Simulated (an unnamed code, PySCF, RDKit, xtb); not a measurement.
# MoClF5: which of the isomers drawn lies lowest?, part 2 of 2

A sample of isomers of MoClF5 is drawn. Aim: find which of them has the lowest free energy at 298.15 K, then its properties. The sample is small against all isomers, and the most stable one of this formula need not be in it. One structure proposed beforehand is put among the starts (marked given), to see whether the search confirms or beats it.

xtb, the unnamed code and PySCF; isolated molecules. The steps go on from the part before.

## (12) The ranking

Energies in kcal/mol from c869; G adds the thermal terms to the CCSD(T)/def2-SVP + MP2/def2-TZVPP - MP2/def2-SVP energy. The columns left of the relaxed level are at the tight-binding geometries.

```tsv
label	SMILES	spin	r2SCAN-D4/def2-SVP	PBE0-D4/def2-SVP	HF/def2-SVP	MP2/def2-SVP	CCSD(T)/def2-SVP + MP2/def2-TZVPP - MP2/def2-SVP	G	share at equilibrium	T1
c869	[F][Mo]([F])([F])([F])([F])[Cl]	singlet	0.0	0.0	0.0	0.0	0.0	0.0	100.0 %	0.025
c869t	[F][Mo]([F])([F])([F])([F])[Cl]	triplet	92.4	42.7	-24.5	49.3	41.4	37.6	< 0.1 %	0.022
c415b	[F][Cl].[F][Mo]([F])([F])[F] ‡	singlet	138.1	101.6	33.1	114.8	90.5	86.8	< 0.1 %	0.022
```

‡ marks the bonded skeleton alone, with all bonds drawn single: no Lewis structure was assigned that passes a check against the bond lengths.

Lowest found: c869, `[F][Mo]([F])([F])([F])([F])[Cl]`, a singlet. Bond lengths: Cl1–Mo7 2.257 Å, F2–Mo7 1.826 Å, F3–Mo7 1.821 Å, F4–Mo7 1.821 Å, F5–Mo7 1.821 Å, F6–Mo7 1.821 Å. Some angles: Cl1–Mo7–F2 180.0°, Cl1–Mo7–F3 91.4°, Cl1–Mo7–F4 91.4°, Cl1–Mo7–F5 91.4°, Cl1–Mo7–F6 91.4°, F2–Mo7–F3 88.6°, F2–Mo7–F4 88.6°, F2–Mo7–F5 88.6°, F2–Mo7–F6 88.6°, F3–Mo7–F4 90.0°.

```xyz
7

Cl    0.1057    1.2534   -1.7055
F     0.0495   -1.0419    1.6711
F    -1.7442   -0.0884    0.1329
F     0.1503   -1.5439   -0.8250
F     1.8923    0.0096    0.2599
F    -0.0021    1.4651    1.2178
Mo    0.0747   -0.0152    0.1608
```

## (13) Density, orbitals and dipole (PBE0/def2-SVPD)

input.yaml

```yaml
crystal:
  periodic: [false, false, false]
  atoms:
    - {symbol: Cl, position_ang: [0.105670, 1.253398, -1.705483]}
    - {symbol: F, position_ang: [0.049530, -1.041921, 1.671052]}
    - {symbol: F, position_ang: [-1.744173, -0.088427, 0.132915]}
    - {symbol: F, position_ang: [0.150277, -1.543878, -0.825028]}
    - {symbol: F, position_ang: [1.892349, 0.009582, 0.259863]}
    - {symbol: F, position_ang: [-0.002128, 1.465074, 1.217765]}
    - {symbol: Mo, position_ang: [0.074677, -0.015192, 0.160750]}
basis:
  gaussian:
    orbitals: def2-SVPD
hamiltonian:
  xc: pbe0
output: {forces: true, orbitals: {seedname: orbitals}}
```

The run is started by

```console
$ dft run input.yaml --threads 2 --pin off --max-ram 5220MiB --events-out events.jsonl --progress --plain --runs-dir runs
```

The log of the run, cut to the lines that bear on the results:

```text
Warning: RAYON_NUM_THREADS=2 ignored (pool sized by the plan → 2); use --threads N
Functional definition: PBE0
  name "PBE0"
[...]
1553 factors; their error is unknown
[...]
mean field -27937.19555432 eV, -1026.6730001099 hartree, gradient 2.1e-5 eV, S^2 0.000000; 0 other end points of the search recorded, 0 dependent functions left out
[...]
reference -27937.19560272 eV, -1026.6730018886 hartree; 38, 38 occupied and 138, 138 virtual orbitals, 1553 factors
Total energy: -27937.19560272 eV, -1026.6730018886 hartree
Atom 0 at     0.105670     1.253398    -1.705483 Å, force     0.000059     0.006424    -0.009597 eV/Å
Atom 1 at     0.049530    -1.041921     1.671052 Å, force    -0.002538    -0.115129     0.169830 eV/Å
Atom 2 at    -1.744173    -0.088427     0.132915 Å, force    -0.160444     0.004688    -0.018782 eV/Å
Atom 3 at     0.150277    -1.543878    -0.825028 Å, force     0.007018    -0.123985    -0.103388 eV/Å
Atom 4 at     1.892349     0.009582     0.259863 Å, force     0.160649     0.013097    -0.007227 eV/Å
Atom 5 at    -0.002128     1.465074     1.217765 Å, force    -0.006452     0.141506     0.077281 eV/Å
Atom 6 at     0.074677    -0.015192     0.160750 Å, force     0.001709     0.073399    -0.108116 eV/Å
Dipole moment:     0.003011     0.122257    -0.179814 e Å
```

Wall time 9.6 s (2 threads of Arm Neoverse V2, shared host); peak memory 0.55 GiB.

## (14) Electronic excitations (TD-PBE0/def2-SVPD)

An in-house driver calls PySCF's response routines at TD-PBE0/def2-SVPD; it has no typed input.

The log of the run:

```text
coarse grid: 40992 points
cycle   1  E = -1026.2291108163  dE = -7.300e+00  |g| = 1.525e+00  |ddm| = 4.165e+00
cycle   2  E = -1021.5975732042  dE =  4.632e+00  |g| = 5.268e+00  |ddm| = 5.288e+00
cycle   3  E = -1026.6565015980  dE = -5.059e+00  |g| = 2.942e-01  |ddm| = 4.332e+00
cycle   4  E = -1026.6667912195  dE = -1.029e-02  |g| = 1.702e-01  |ddm| = 5.930e-01
cycle   5  E = -1026.6711566935  dE = -4.365e-03  |g| = 9.431e-02  |ddm| = 2.229e-01
cycle   6  E = -1026.6728459039  dE = -1.689e-03  |g| = 9.241e-03  |ddm| = 8.131e-02
cycle   7  E = -1026.6728466040  dE = -7.002e-07  |g| = 8.244e-03  |ddm| = 2.292e-02
cycle   8  E = -1026.6728655934  dE = -1.899e-05  |g| = 1.496e-03  |ddm| = 1.249e-02
cycle   9  E = -1026.6728660734  dE = -4.801e-07  |g| = 2.423e-04  |ddm| = 2.107e-03
final grid: 84176 points
cycle  10  E = -1026.6729559204  dE = -2.362e-07  |g| = 3.883e-04  |ddm| = 3.203e-03
cycle  11  E = -1026.6729557920  dE =  1.285e-07  |g| = 8.047e-04  |ddm| = 1.520e-03
cycle  12  E = -1026.6729559563  dE = -1.643e-07  |g| = 1.300e-04  |ddm| = 1.053e-03
cycle  13  E = -1026.6729559588  dE = -2.541e-09  |g| = 7.313e-05  |ddm| = 2.113e-04
cycle  14  E = -1026.6729559598  dE = -9.286e-10  |g| = 1.447e-05  |ddm| = 5.727e-05
converged SCF energy = -1026.6729559598

Static polarisability (au): isotropic 64.519, principal 55.877 55.877 81.804

Singlet excitations
state   eV       nm        f      main configurations
  1   3.1427    394.5   0.00000   H->L 0.50, H-1->L+1 0.50
  2   3.2846    377.5   0.00000   H-1->L+1 0.49, H->L 0.49
  3   3.3391    371.3   0.00000   H-1->L 0.49, H->L+1 0.49
  4   3.6360    341.0   0.00010   H->L+2 1.00
  5   3.6361    341.0   0.00010   H-1->L+2 1.00
  6   4.2119    294.4   0.00445   H-2->L 0.98
  7   4.2119    294.4   0.00445   H-2->L+1 0.98
  8   4.6448    266.9   0.00000   H-2->L+2 0.99

Triplet excitations (Tamm-Dancoff, eV): 2.7617 2.8909 2.9648
```

The roots found:

```tsv
excited state	energy (eV)	strength
1	3.143	0.0000
2	3.285	0.0000
3	3.339	0.0000
4	3.636	0.0001
5	3.636	0.0001
6	4.212	0.0044
7	4.212	0.0044
8	4.645	0.0000
```

## (15) The cation at the same geometry (PBE0/def2-SVPD)

input.yaml: that of step 13 with these lines changed.

```diff
@@ -13,4 +13,7 @@
     orbitals: def2-SVPD
+total_charge: 1
+magnetization:
+  spin_polarized: true
+  initial_magnetization: 1
 hamiltonian:
   xc: pbe0
-output: {forces: true, orbitals: {seedname: orbitals}}
```

The run is started by

```console
$ dft run input.yaml --threads 2 --pin off --max-ram 5220MiB --events-out events.jsonl --progress --plain --runs-dir runs
```

The log of the run:

```text
Warning: RAYON_NUM_THREADS=2 ignored (pool sized by the plan → 2); use --threads N
[... 2 set-up lines as earlier in the session ...]
  parameter a = 0.25
  parameter kappa = 0.804
  parameter beta = 0.06672455060314922
  exchange = (1 - a)*pbe_x(kappa = kappa, mu = beta*pi^2/3) + a*exact_x
  correlation = pbe_c(beta = beta)
1553 factors; their error is unknown
mean field evaluation 1: about -27902.2067 eV, gradient 7.8e1 eV
mean field evaluation 2: about -27552.9255 eV, gradient 2.8e2 eV
mean field evaluation 4: about -27922.1210 eV, gradient 2.1e1 eV
mean field evaluation 8: about -27924.0561 eV, gradient 2.7e-1 eV
mean field evaluation 16: about -27924.2646 eV, gradient 1.1e-2 eV
mean field evaluation 32: about -27924.2646 eV, gradient 2.9e-5 eV
mean field evaluation 64: about -27924.2655 eV, gradient 1.2e-2 eV
mean field -27924.26513933 eV, -1026.1978161236 hartree, gradient 2.2e-6 eV, S^2 0.756245; 4 other end points of the search recorded, 0 dependent functions left out
reference -27924.26519631 eV, -1026.1978182177 hartree; 38, 37 occupied and 138, 139 virtual orbitals, 1553 factors
Total energy: -27924.26519631 eV, -1026.1978182177 hartree
```

Wall time 2.2 min (2 threads of Arm Neoverse V2, shared host); peak memory 1.1 GiB.

Difference from the parent: 12.93 eV.

## (16) The anion at the same geometry (PBE0/def2-SVPD)

input.yaml: that of step 15 with these lines changed.

```diff
@@ -13,3 +13,3 @@
     orbitals: def2-SVPD
-total_charge: 1
+total_charge: -1
 magnetization:
@@ -17,2 +17,4 @@
   initial_magnetization: 1
+scf:
+  lower_state_search: "off"
 hamiltonian:
```

The run is started by

```console
$ dft run input.yaml --threads 2 --pin off --max-ram 5220MiB --events-out events.jsonl --progress --plain --runs-dir runs
```

The log of the run, cut to the lines that bear on the results:

```text
Warning: RAYON_NUM_THREADS=2 ignored (pool sized by the plan → 2); use --threads N
[... 2 set-up lines as earlier in the session ...]
[...]
1553 factors; their error is unknown
[...]
mean field -27941.20344817 eV, -1026.8202874922 hartree, gradient 8.7e-7 eV, S^2 0.752609; 0 other end points of the search recorded, 0 dependent functions left out
reference -27941.20348924 eV, -1026.8202890016 hartree; 39, 38 occupied and 137, 138 virtual orbitals, 1553 factors
Total energy: -27941.20348924 eV, -1026.8202890016 hartree
Checks for a lower state left out: stability, starts, cluster_reference, orbital_swaps, neighbouring_geometries, increment
```

Wall time 23 s (2 threads of Arm Neoverse V2, shared host); peak memory 0.75 GiB.

Parent less the species with the added electron: 4.01 eV.

## (17) The triplet at the same geometry (PBE0/def2-SVPD)

input.yaml: that of step 16 with these lines changed.

```diff
@@ -13,8 +13,5 @@
     orbitals: def2-SVPD
-total_charge: -1
 magnetization:
   spin_polarized: true
-  initial_magnetization: 1
-scf:
-  lower_state_search: "off"
+  initial_magnetization: 2
 hamiltonian:
```

The run is started by

```console
$ dft run input.yaml --threads 2 --pin off --max-ram 5220MiB --events-out events.jsonl --progress --plain --runs-dir runs
```

The log of the run, cut to the lines that bear on the results:

```text
Warning: RAYON_NUM_THREADS=2 ignored (pool sized by the plan → 2); use --threads N
[... 7 set-up lines as earlier in the session ...]
1553 factors; their error is unknown
mean field evaluation 1: about -27922.9878 eV, gradient 5.6e1 eV
mean field evaluation 2: about -27783.7430 eV, gradient 2.1e2 eV
mean field evaluation 4: about -27933.3679 eV, gradient 1.2e1 eV
mean field evaluation 8: about -27933.8103 eV, gradient 2.1e-1 eV
mean field evaluation 16: about -27934.0175 eV, gradient 2.3e-2 eV
mean field evaluation 32: about -27934.2375 eV, gradient 2.3e-5 eV
mean field -27934.23751589 eV, -1026.5642942028 hartree, gradient 9.5e-6 eV, S^2 2.006698; 6 other end points of the search recorded, 0 dependent functions left out
reference -27934.23756308 eV, -1026.5642959370 hartree; 39, 37 occupied and 137, 139 virtual orbitals, 1553 factors
Total energy: -27934.23756308 eV, -1026.5642959370 hartree
```

Run time: 60 s. Hardware: 2 threads of Arm Neoverse V2, shared host; peak memory 1.1 GiB.

It lies 2.96 eV above the singlet.

## (18) Outcome

This closing draws on all 2 parts.

| quantity | value |
| --- | --- |
| lowest structure found | [F][Mo]([F])([F])([F])([F])[Cl], singlet |
| next finalist | [F][Mo]([F])([F])([F])([F])[Cl], triplet, 37.6 kcal/mol higher in G |
| share at equilibrium, among the finalists | 100.0 % |
| funnel | 8 starts, 2 minima at GFN2-xTB, 4 screening runs, 3 relaxed, 3 ranked |
| dipole moment (PBE0/def2-SVPD) | 1.04 D |
| HOMO energy (PBE0/def2-SVPD) | -10.75 eV |
| LUMO energy (PBE0/def2-SVPD) | -5.94 eV |
| HOMO–LUMO gap (PBE0/def2-SVPD) | 4.81 eV |
| lowest excitation (TD-PBE0/def2-SVPD) | 3.14 eV (f = 0.000) |
| lowest triplet excitation, same level, Tamm-Dancoff | 2.76 eV |
| vertical ionisation energy | 12.93 eV |
| vertical electron affinity | 4.01 eV |
| vertical triplet less singlet | +2.96 eV |

In words: The search ends on `[F][Mo]([F])([F])([F])([F])[Cl]`. Among the finalists first place is clear (37.6 kcal/mol); structures outside the list aren't covered. r2SCAN-D4/def2-SVP, PBE0-D4/def2-SVP and MP2/def2-SVP already put its bonding pattern lowest among the structures in one piece; HF/def2-SVP favours the triplet [F][Mo]([F])([F])([F])([F])[Cl]. A large T1 diagnostic among the finalists warns that one reference determinant may not suffice. It concerns: the winner; the finalist [F][Cl].[F][Mo]([F])([F])[F] ‡ (singlet). Spin-orbit coupling, which matters for elements this heavy, is left out. The structure proposed beforehand is the winner. Lowest found is not proven lowest: the search is finite, and each finalist counts with one conformer. Only 1 drawn pattern was tried, so whole families of isomers are missing, and the result ranks this sample alone. The lowest isomer need not be the one that is made and kept in a bottle, which depends on barriers.

‡ marks the bonded skeleton alone, with all bonds drawn single: no Lewis structure was assigned that passes a check against the bond lengths.
